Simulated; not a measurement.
# Hf2NO2: the cost of one run

Program: an electronic-structure code. Level of theory: DFT PBE+D3(BJ), scalar-relativistic, plane waves, PAW. These are calculated values, not measurements.

4 further runs of the same task are left out: 2 that didn't finish, 2 set aside as unsound or not needed.

### 1 Starting point

The structure is trigonal, space group P-3m1 (No. 164). The conventional cell has a = 3.129 Å, b = 3.129 Å, c = 34.000 Å, α = 90.00°, β = 90.00°, γ = 120.00°. Hf (site symmetry 3m) has 3 O at 2.11 Å and 3 N at 2.30 Å as nearest neighbours. N (site symmetry -3m) has 6 Hf at 2.30 Å as nearest neighbours. O (site symmetry 3m) is surrounded by 3 Hf at 2.11 Å.

Coordinates:

```
Hf N O
1.0
     3.12922    0.00000    0.00000
    -1.56461    2.70999    0.00000
     0.00000    0.00000   34.00000
Hf N O
2 1 2
Direct
  0.33333 0.66667 0.54183
  0.66667 0.33333 0.45817
  0.00000 0.00000 0.50000
  0.00000 0.00000 0.57400
  0.00000 0.00000 0.42600
```

This is the layer as relaxed in an earlier run (-32969.0961 eV a cell), work function 6.24 eV.

### 2 Field of +0.10 V/Å along the normal

The sheet is isolated along c: the input cuts the Coulomb interaction between periodic copies.

Input file input.yaml:

```yaml
crystal:
  lattice:
    - [3.1292246443, 0.0, 0.0]
    - [-1.5646123222, 2.7099880361, 0.0]
    - [0.0, 0.0, 34.0]
  atoms:
    - { symbol: Hf, position: [0.3333333333, 0.6666666667, 0.5418289598] }
    - { symbol: Hf, position: [0.6666666667, 0.3333333333, 0.4581710402] }
    - { symbol: "N", position: [0.0, 0.0, 0.5] }
    - { symbol: O, position: [0.0, 0.0, 0.5740001799] }
    - { symbol: O, position: [0.0, 0.0, 0.4259998201] }
  periodic: [true, true, false]
basis:
  ecutwfc: 420
kpoints:
  mp_grid: { grid: [12, 12, 1] }
  band_path:
    path:
      - [0, 0, 0]
      - [0.5, 0, 0]
      - [0.3333333333333, 0.3333333333333, 0]
      - [0, 0, 0]
    npoints: 8
hamiltonian:
  xc: pbe
  dispersion: d3bj
scf:
  occupations: { method: gaussian, width: 0.1 }
output:
  forces: true
  stress: true
  eigenvalues: true
efield:
  axis: 3
  amplitude: 0.1
```

On the command line:

```bash
> dft run input.yaml --threads 1 --pin off --max-ram 2560MiB --backend cpu --events-out ev --progress --plain --runs-dir out
```

What time and memory should one allow on 1 thread of Arm Neoverse V2, shared host?

About 42 s, with a peak of 0.52 GiB.
